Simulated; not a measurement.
# VSiN3 (element-swapped structure): how the settings move a single-point run

Question: which choices in the input matter for VSiN3 (element-swapped structure)?

Method: reference: DFT LDA, plane waves, PAW, scalar-relativistic, no spin polarisation.

## 1. Starting point

The structure is trigonal, space group R-3c (No. 167). Conventional cell: a = 4.933 Å, b = 4.933 Å, c = 15.448 Å, α = 90.00°, β = 90.00°, γ = 120.00°. Si (site symmetry 32) has 3 N at 1.48 Å as nearest neighbours. N (site symmetry 2) has 1 Si at 1.48 Å as nearest neighbours. V (site symmetry -3) has 6 N at 2.16 Å as nearest neighbours.

Structure file:

```xyz
10
Lattice="2.4666 4.2724 0.0000 -2.4666 4.2724 0.0000 0.0000 -2.8482 5.1494" Properties=species:S:1:pos:R:3 pbc="T T T"
Si    0.0000    0.0000    3.8621
Si    0.0000    5.6965    1.2874
N     1.7267    2.9906    3.8621
N    -0.9867    4.2724    3.8621
N    -0.7400    1.2817    3.8621
N    -1.7267    2.7058    1.2874
N     0.9867    1.4241    1.2874
N     0.7400    4.4148    1.2874
V     0.0000    0.0000    0.0000
V     0.0000    2.8482    2.5747
```

## 2. The reference run

input.yaml

```yaml
crystal:
  lattice:
    - [2.46664724, 4.27235419, 0.0]
    - [-2.46664724, 4.27235419, 0.0]
    - [0.0, -2.84823546, 5.14940757]
  atoms:
    - { symbol: Si, position: [0.25, 0.25, 0.75] }
    - { symbol: Si, position: [0.75, 0.75, 0.25] }
    - { symbol: "N", position: [0.95, 0.25, 0.75] }
    - { symbol: "N", position: [0.55, 0.95, 0.75] }
    - { symbol: "N", position: [0.25, 0.55, 0.75] }
    - { symbol: "N", position: [0.05, 0.75, 0.25] }
    - { symbol: "N", position: [0.45, 0.05, 0.25] }
    - { symbol: "N", position: [0.75, 0.45, 0.25] }
    - { symbol: V, position: [0.0, 0.0, 0.0] }
    - { symbol: V, position: [0.5, 0.5, 0.5] }
  symmetry: { tolerance: 0.0003 }
kpoints:
  mp_grid: { grid: [5, 5, 5], shift: [0, 0, 0] }
magnetization:
  spin_polarized: false
scf:
  occupations: { method: gaussian, width: 0.0158 }
hamiltonian:
  pseudopotentials: { kind: paw }
  xc: lda
basis:
  ecutwfc: 420
output:
  forces: true
  stress: true
  eigenvalues: true
  write_density: true
  write_potential: true
  elf: true
  volumetric_format: npy
```

Run with:

```
> dft run input.yaml --threads 1 --pin off --max-ram 2560MiB --backend cpu --events-out ev --progress --plain --runs-dir out
```

The log of the run, shortened:

```text
Warning: crystal.lattice misses the space group found at crystal.symmetry.tolerance 3.0e-4 in a digit that the deck types, which is why this is a warning: making the lattice exact moves one of its numbers by a whole unit of that number's last typed decimal, or more. The operation that it [...]
Warning: RAYON_NUM_THREADS=1 ignored (pool sized by the plan → 1); use --threads N
[...]
Pseudopotentials: kind: paw
Pseudopotential: Si, paw, valence charge 4, recommended cutoff 420 eV (normal), Si.paw
Pseudopotential: N, paw, valence charge 5, recommended cutoff 420 eV (normal), N.paw
Pseudopotential: V, paw, valence charge 13, recommended cutoff 420 eV (normal), V.paw
Functional definition: SPW92
[...]
Crystal: 10 atoms, lattice volume = 108.533 Å³
Basis set: ecut = 420 eV, 2147 PW (Γ)
Bands: 42, of which v1, the nominal top of the filled ones, is band 32 counted from 1 (31 counted from 0)
Symmetry: 12 space group operations
Space group: R-3c (ITA 167), of the structure as read, at distance tolerance 1.4e-3 Å
k-points: 19 of 125
[...]
SCF iter   1: F=—  HF=-9177.102500 eV  |F-HF|=—  |Δ(HF+E_count)|=         —  Δρ=3.38e-2  dr2=1.56e0  ethr=1.77e-3  ⟨swp⟩=6.6  Hψ=3355  notcnv=0
[...]
SCF iter   8: F=-9176.953058 eV  HF=-9176.953058 eV  |F-HF|=3.54e-9  |Δ(HF+E_count)|=   8.93e-9  Δρ=2.01e-6  dr2=4.72e-9  ethr=1.56e-10  ⟨swp⟩=7.4  Hψ=4174  notcnv=0
[...]
SCF converged after 8 iterations
Free energy (F): -9176.953058 eV
[...]
E sigma→0 (E₀):  -9176.952845 eV
Entropy (-TS):   -0.000426 eV (-0.043 meV/atom)
Fermi energy:    8.295864 eV
[...]
--- Forces (eV/Å), atoms counted from 1 ---
  atom   1  Si     0.00000000     0.00000000     0.00000000
  atom   2  Si    -0.00000000    -0.00000000     0.00000000
  atom   3  N     -6.17761338   -10.69994024     0.00000069
  atom   4  N     12.35522675     0.00000000     0.00000000
  atom   5  N     -6.17761338    10.69994024    -0.00000069
  atom   6  N      6.17761338    10.69994024    -0.00000069
  atom   7  N    -12.35522675     0.00000000     0.00000000
  atom   8  N      6.17761338   -10.69994024     0.00000069
[...]
--- Stress (GPa, compression-positive) ---
       42.680704       0.000000       0.000000
        0.000000      42.680704      -0.000005
        0.000000      -0.000005     -36.841287
  P = ⅓ Tr σ = 16.1734 GPa (161.734 kbar)
--- Band table (eV; the first three rows and the last of 19) ---
[...]
```

Run time: 3.9 s. Hardware: 1 thread of Intel Xeon 6975P-C (Granite Rapids), shared host; peak memory 0.45 GiB.

## 3. A run with other settings

Edit input.yaml of step 2 so:

```diff
@@ -23,2 +23,3 @@
   occupations: { method: gaussian, width: 0.0158 }
+  convergence: { dr2_threshold: 0.0001 }
 hamiltonian:
@@ -32,5 +33 @@
   eigenvalues: true
-  write_density: true
-  write_potential: true
-  elf: true
-  volumetric_format: npy
```

Run with:

```
> dft run input.yaml --threads 1 --pin off --max-ram 2560MiB --backend cpu --events-out ev --progress --plain --runs-dir out
```

The log of the run, shortened:

```text
Warning: crystal.lattice misses the space group found at crystal.symmetry.tolerance 3.0e-4 in a digit that the deck types, which is why this is a warning: making the lattice exact moves one of its numbers by a whole unit of that number's last typed decimal, or more. The operation that it [...]
Warning: scf.convergence.dr2_threshold = 1e-4 eV is looser than this run's default, which is 1e-7 eV or tighter. The error in the forces grows as the threshold's square root, so leave the key out unless less accurate forces are enough
Warning: output.stress: scf.convergence.dr2_threshold = 1e-4 eV is looser than the 1e-9 eV advised for a printed stress (1e-10 eV for each atom of the cell: 10). What an SCF threshold leaves in a stress goes as its square root, and in the free energy as the threshold itself, and one [...]
Warning: RAYON_NUM_THREADS=1 ignored (pool sized by the plan → 1); use --threads N
[...]
[... 5 set-up lines as earlier in the session ...]
[...]
Crystal: 10 atoms, lattice volume = 108.533 Å³
[...]
Bands: 42, of which v1, the nominal top of the filled ones, is band 32 counted from 1 (31 counted from 0)
[... 2 set-up lines as earlier in the session ...]
k-points: 19 of 125
[...]
SCF iter   1: F=—  HF=-9177.102500 eV  |F-HF|=—  |Δ(HF+E_count)|=         —  Δρ=3.38e-2  dr2=1.56e0  ethr=1.77e-3  ⟨swp⟩=6.6  Hψ=3355  notcnv=0
[...]
SCF iter   6: F=-9176.953058 eV  HF=-9176.953058 eV  |F-HF|=2.61e-7  |Δ(HF+E_count)|=   3.26e-6  Δρ=3.24e-5  dr2=9.45e-7  ethr=1.21e-7  ⟨swp⟩=2.0  Hψ=2090  notcnv=0
[...]
SCF converged after 6 iterations
Free energy (F): -9176.953058 eV
[...]
E sigma→0 (E₀):  -9176.952844 eV
Entropy (-TS):   -0.000426 eV (-0.043 meV/atom)
Fermi energy:    8.295872 eV
[...]
--- Forces (eV/Å), atoms counted from 1 ---
  atom   1  Si     0.00000000     0.00000000     0.00000000
  atom   2  Si     0.00000000    -0.00000000     0.00000000
  atom   3  N     -6.17788084   -10.70040350     0.00000069
  atom   4  N     12.35576169     0.00000000    -0.00000000
  atom   5  N     -6.17788084    10.70040350    -0.00000069
  atom   6  N      6.17788084    10.70040350    -0.00000069
  atom   7  N    -12.35576169     0.00000000     0.00000000
  atom   8  N      6.17788084   -10.70040350     0.00000069
[...]
--- Stress (GPa, compression-positive) ---
       42.682183       0.000000      -0.000000
        0.000000      42.682183      -0.000005
        0.000000      -0.000005     -36.841111
  P = ⅓ Tr σ = 16.1744 GPa (161.744 kbar)
--- Band table (eV; the first three rows and the last of 19) ---
[...]
```

Run time: 2.6 s. Hardware: 1 thread of Intel Xeon 6975P-C (Granite Rapids), shared host; peak memory 0.44 GiB.

## 4. Checking the result

The program finished normally, with warnings (force scf threshold loose, stress scf threshold loose, structure snapped to symmetry). Its log warns: «crystal.lattice misses the space group found at crystal.symmetry.tolerance 3.0e-4 in a digit that the deck types ...»

The threshold asked is loose, but the program put off the close and ended at dr2 = 9.4e-7, so little accuracy was lost here.

To undo it: delete scf.convergence.dr2_threshold (the default then holds).

Same state: the changed convergence setting leaves the energy within 0.5 meV/atom.

## 5. Changed: hubbard.sites [{species: V, l: d, u_eff: 5.0}], hubbard.double_counting fll, dispersion d3bj

Edit input.yaml of step 2 so:

```diff
@@ -26,2 +26,4 @@
   xc: lda
+  hubbard: { sites: [{ species: V, l: d, u_eff: 5.0 }], double_counting: fll }
+  dispersion: d3bj
 basis:
@@ -32,5 +34 @@
   eigenvalues: true
-  write_density: true
-  write_potential: true
-  elf: true
-  volumetric_format: npy
```

Run with:

```
> dft run input.yaml --threads 1 --pin off --max-ram 2560MiB --backend cpu --events-out ev --progress --plain --runs-dir out
```

The log of the run, shortened:

```text
Warning: crystal.lattice misses the space group found at crystal.symmetry.tolerance 3.0e-4 in a digit that the deck types, which is why this is a warning: making the lattice exact moves one of its numbers by a whole unit of that number's last typed decimal, or more. The operation that it [...]
Warning: the engine holds no damping parameters fitted to this dispersion correction and functional, so the run takes those fitted to pbe (hamiltonian.dispersion, under Limitations)
Warning: RAYON_NUM_THREADS=1 ignored (pool sized by the plan → 1); use --threads N
Si: projections on atomic orbitals take those of the free atom [Ne] 3s2 3p2, of charge +0.00 (hamiltonian.pseudopotentials.projection_atoms); the dataset's partial waves leave at most 6.1e-8 of an orbital's norm unspanned inside its sphere
N: projections on atomic orbitals take those of the free atom [He] 2s2 2p3, of charge +0.00 (hamiltonian.pseudopotentials.projection_atoms); the dataset's partial waves leave at most 9.3e-9 of an orbital's norm unspanned inside its sphere
[...]
k-points: 19 of 125
[...]
SCF iter   1: F=—  HF=-9179.083084 eV  |F-HF|=—  |Δ(HF+E_count)|=         —  Δρ=2.15e-1  dr2=6.13e1  ethr=3.10e-3  ⟨swp⟩=6.4  Hψ=3248  notcnv=0
[...]
SCF iter  15: F=-9169.276247 eV  HF=-9169.276247 eV  |F-HF|=2.78e-8  |Δ(HF+E_count)|=   7.57e-7  Δρ=7.62e-6  dr2=2.30e-8  ethr=1.56e-10  ⟨swp⟩=9.2  Hψ=3807  notcnv=0
[...]
SCF converged after 15 iterations
Free energy (F): -9169.276247 eV
[...]
E sigma→0 (E₀):  -9169.276247 eV
Fermi energy:    8.649699 eV
[...]
--- Forces (eV/Å), atoms counted from 1 ---
  atom   1  Si    -0.00000000    -0.00000000     0.00000000
  atom   2  Si     0.00000000     0.00000000     0.00000000
  atom   3  N     -6.06862539   -10.51116751     0.00000068
  atom   4  N     12.13725079    -0.00000000     0.00000000
  atom   5  N     -6.06862539    10.51116751    -0.00000068
  atom   6  N      6.06862539    10.51116751    -0.00000068
  atom   7  N    -12.13725079    -0.00000000     0.00000000
  atom   8  N      6.06862539   -10.51116751     0.00000068
[...]
--- Stress (GPa, compression-positive) ---
       39.432561       0.000000      -0.000000
        0.000000      39.432561      -0.000005
        0.000000      -0.000005     -40.013054
  P = ⅓ Tr σ = 12.9507 GPa (129.507 kbar)
--- Band table (eV; the first three rows and the last of 19) ---
[...]
Occupation matrices written to <dir>
```

Run time: 6.3 s. Hardware: 1 thread of Intel Xeon 6975P-C (Granite Rapids), shared host; peak memory 0.5 GiB.

Changing the Hubbard U and dispersion term moves the energy by +767.7 meV/atom, and the pressure goes from 16.2 to 13.0 GPa, a gap of 0.15 eV opens on the mesh and the largest force goes from 12.36 to 12.14 eV/Å. The U term adds an energy of its own, so the shift says nothing about which run is better. The dispersion term itself accounts for -266.7 meV/atom of it. Its damping parameters are borrowed, as the log notes.

## 6. Changing settings: occupations.method methfessel_paxton, occupations.width 0.005

Edit input.yaml of step 2 so:

```diff
@@ -22,3 +22,3 @@
 scf:
-  occupations: { method: gaussian, width: 0.0158 }
+  occupations: { method: methfessel_paxton, width: 0.005 }
 hamiltonian:
@@ -32,5 +32 @@
   eigenvalues: true
-  write_density: true
-  write_potential: true
-  elf: true
-  volumetric_format: npy
```

Run with:

```
> dft run input.yaml --threads 1 --pin off --max-ram 2560MiB --backend cpu --events-out ev --progress --plain --runs-dir out
```

The log of the run, shortened:

```text
Warning: crystal.lattice misses the space group found at crystal.symmetry.tolerance 3.0e-4 in a digit that the deck types, which is why this is a warning: making the lattice exact moves one of its numbers by a whole unit of that number's last typed decimal, or more. The operation that it [...]
Warning: RAYON_NUM_THREADS=1 ignored (pool sized by the plan → 1); use --threads N
[...]
[... 5 set-up lines as earlier in the session ...]
[...]
Crystal: 10 atoms, lattice volume = 108.533 Å³
Basis set: ecut = 420 eV, 2147 PW (Γ)
Bands: 42, of which v1, the nominal top of the filled ones, is band 32 counted from 1 (31 counted from 0)
[... 2 set-up lines as earlier in the session ...]
k-points: 19 of 125
[...]
SCF converged after 8 iterations
Stability not checked: this state was not tested for a lower state beside it, because cold or Methfessel-Paxton smearing, or corrected tetrahedra, fill the levels in a way that the test cannot read (fill_not_monotonic; see scf.lower_state_search)
Free energy (F): -9176.952721 eV
[...]
E sigma→0 (E₀):  -9176.952706 eV
Entropy (-TS):   -0.000060 eV (-0.006 meV/atom)
Fermi energy:    8.300189 eV
[...]
--- Forces (eV/Å), atoms counted from 1 ---
  atom   1  Si     0.00000000    -0.00000000     0.00000000
  atom   2  Si     0.00000000    -0.00000000     0.00000000
  atom   3  N     -6.17771628   -10.70011847     0.00000069
  atom   4  N     12.35543256     0.00000000     0.00000000
  atom   5  N     -6.17771628    10.70011847    -0.00000069
  atom   6  N      6.17771628    10.70011847    -0.00000069
  atom   7  N    -12.35543256    -0.00000000     0.00000000
  atom   8  N      6.17771628   -10.70011847     0.00000069
[...]
--- Stress (GPa, compression-positive) ---
       42.679361       0.000000       0.000000
       -0.000000      42.679361      -0.000005
        0.000000      -0.000005     -36.839799
  P = ⅓ Tr σ = 16.1730 GPa (161.730 kbar)
--- Band table (eV; the first three rows and the last of 19) ---
[...]
```

Wall time 2.9 s (1 thread of Intel Xeon 6975P-C (Granite Rapids), shared host); peak memory 0.44 GiB.

Changing the smearing hardly moves the energy: 0.0 meV/atom.

## 7. Changing settings: eigensolver.kind davidson, basis.precision f64, xc_grid 4

Edit input.yaml of step 2 so:

```diff
@@ -23,2 +23,3 @@
   occupations: { method: gaussian, width: 0.0158 }
+  eigensolver: { kind: davidson }
 hamiltonian:
@@ -28,2 +29,4 @@
   ecutwfc: 420
+  precision: f64
+  xc_grid: 4
 output:
```

Run with:

```
> dft run input.yaml --threads 1 --pin off --max-ram 2560MiB --backend cpu --events-out ev --progress --plain --runs-dir out
```

The log of the run, shortened:

```text
Warning: crystal.lattice misses the space group found at crystal.symmetry.tolerance 3.0e-4 in a digit that the deck types, which is why this is a warning: making the lattice exact moves one of its numbers by a whole unit of that number's last typed decimal, or more. The operation that it [...]
Warning: RAYON_NUM_THREADS=1 ignored (pool sized by the plan → 1); use --threads N
[...]
[... 5 set-up lines as earlier in the session ...]
[...]
Crystal: 10 atoms, lattice volume = 108.533 Å³
Basis set: ecut = 420 eV, 2147 PW (Γ), exchange–correlation on 144×144×160 points (64 copies of the dense FFT grid, shifted against one another)
Bands: 42, of which v1, the nominal top of the filled ones, is band 32 counted from 1 (31 counted from 0)
[... 1 set-up line as earlier in the session ...]
[...]
SCF iter   8: F=-9176.953071 eV  HF=-9176.953071 eV  |F-HF|=4.94e-9  |Δ(HF+E_count)|=   6.42e-9  Δρ=4.02e-6  dr2=1.34e-8  ethr=1.93e-10  ⟨swp⟩=2.1  Hψ=1412  notcnv=0
[...]
SCF converged after 8 iterations
Free energy (F): -9176.953071 eV
[...]
E sigma→0 (E₀):  -9176.952858 eV
Entropy (-TS):   -0.000426 eV (-0.043 meV/atom)
Fermi energy:    8.295831 eV
[...]
--- Forces (eV/Å), atoms counted from 1 ---
  atom   1  Si     0.00000000     0.00000000     0.00000000
  atom   2  Si     0.00000000     0.00000000     0.00000000
  atom   3  N     -6.17764187   -10.69998959     0.00000069
  atom   4  N     12.35528374     0.00000000     0.00000000
  atom   5  N     -6.17764187    10.69998959    -0.00000069
  atom   6  N      6.17764187    10.69998959    -0.00000069
  atom   7  N    -12.35528374     0.00000000     0.00000000
  atom   8  N      6.17764187   -10.69998959     0.00000069
[...]
--- Stress (GPa, compression-positive) ---
       42.681264       0.000000       0.000000
        0.000000      42.681264      -0.000005
        0.000000      -0.000005     -36.841075
  P = ⅓ Tr σ = 16.1738 GPa (161.738 kbar)
--- Band table (eV; the first three rows and the last of 19) ---
[...]
```

Wall time 4.7 s (1 thread of Intel Xeon 6975P-C (Granite Rapids), shared host); peak memory 0.48 GiB.

Changing the solver, arithmetic precision and numerical grids leaves the energy as it was (0.0 meV/atom).

## 8. Side by side

| run | ending | energy change | pressure (GPa) | gap (eV) | force (eV/Å) | cycles | time |
| --- | --- | --- | --- | --- | --- | --- | --- |
| reference | converged | 0 | 16.2 | 0.00 | 12.36 | 8 | 3.9 s |
| 1: dr2_threshold 0.0001 | converged | 0.0 meV/atom | 16.2 | 0.00 | 12.36 | 6 | 2.6 s |
| 2: hubbard.sites [{species: V, l: d, u_eff: 5.0}], hubbard.double_counting fll, dispersion d3bj | converged | +767.7 meV/atom (U changed: no physical gain or loss) (offset of the dispersion model) | 13.0 | 0.15 | 12.14 | 15 | 6.3 s |
| 3: occupations.method methfessel_paxton, occupations.width 0.005 | converged | 0.0 meV/atom (σ→0) | 16.2 | 0.00 | 12.36 | 8 | 2.9 s |
| 4: eigensolver.kind davidson, basis.precision f64, xc_grid 4 | converged | 0.0 meV/atom | 16.2 | 0.00 | 12.36 | 8 | 4.7 s |

Times don't compare one to one where runs were asked for different outputs or read a saved state (see the inputs); cycles may leave out searches for a lower state.

Residual by cycle in the longest SCF loop of each run; runs are numbered as in the table. The quantity is the density residual dr2, in eV.

| cycle | reference | run 1 | run 2 | run 3 | run 4 |
| --- | --- | --- | --- | --- | --- |
| 1 | 1.56 | 1.56 | 61.3 | 1.57 | 1.72 |
| 2 | 0.407 | 0.407 | 455 | 0.403 | 0.366 |
| 4 | 3.0e-4 | 3.0e-4 | 7.71 | 3.2e-4 | 8.3e-4 |
| 5 | 7.7e-5 | 7.7e-5 | 33.1 | 7.9e-5 | 1.3e-4 |
| 6 | 9.4e-7 | 9.4e-7 | 1.02 | 9.3e-7 | 1.3e-6 |
| 7 | 1.4e-7 | - | 2.83 | 1.3e-7 | 1.2e-7 |
| 9 | - | - | 0.412 | - | - |
| 10 | - | - | 0.0166 | - | - |
| 11 | - | - | 9.0e-4 | - | - |
| 12 | - | - | 4.2e-5 | - | - |
| 14 | - | - | 1.3e-6 | - | - |
| 15 | - | - | 2.3e-8 | - | - |

**Reading.** Of the converged runs whose energies compare with the reference's, none moves it noticeably. A changed U is a change of model: its shifts are not errors of convergence. The structure is not at rest: the sound run finds 16 GPa, so these are no properties of the relaxed crystal. The reference has no spin polarisation; with V present, a magnetic state may lie lower.

The reference has limits of its own: its mesh is coarse for a cell with so small a gap or none; the structure is made up and not relaxed.
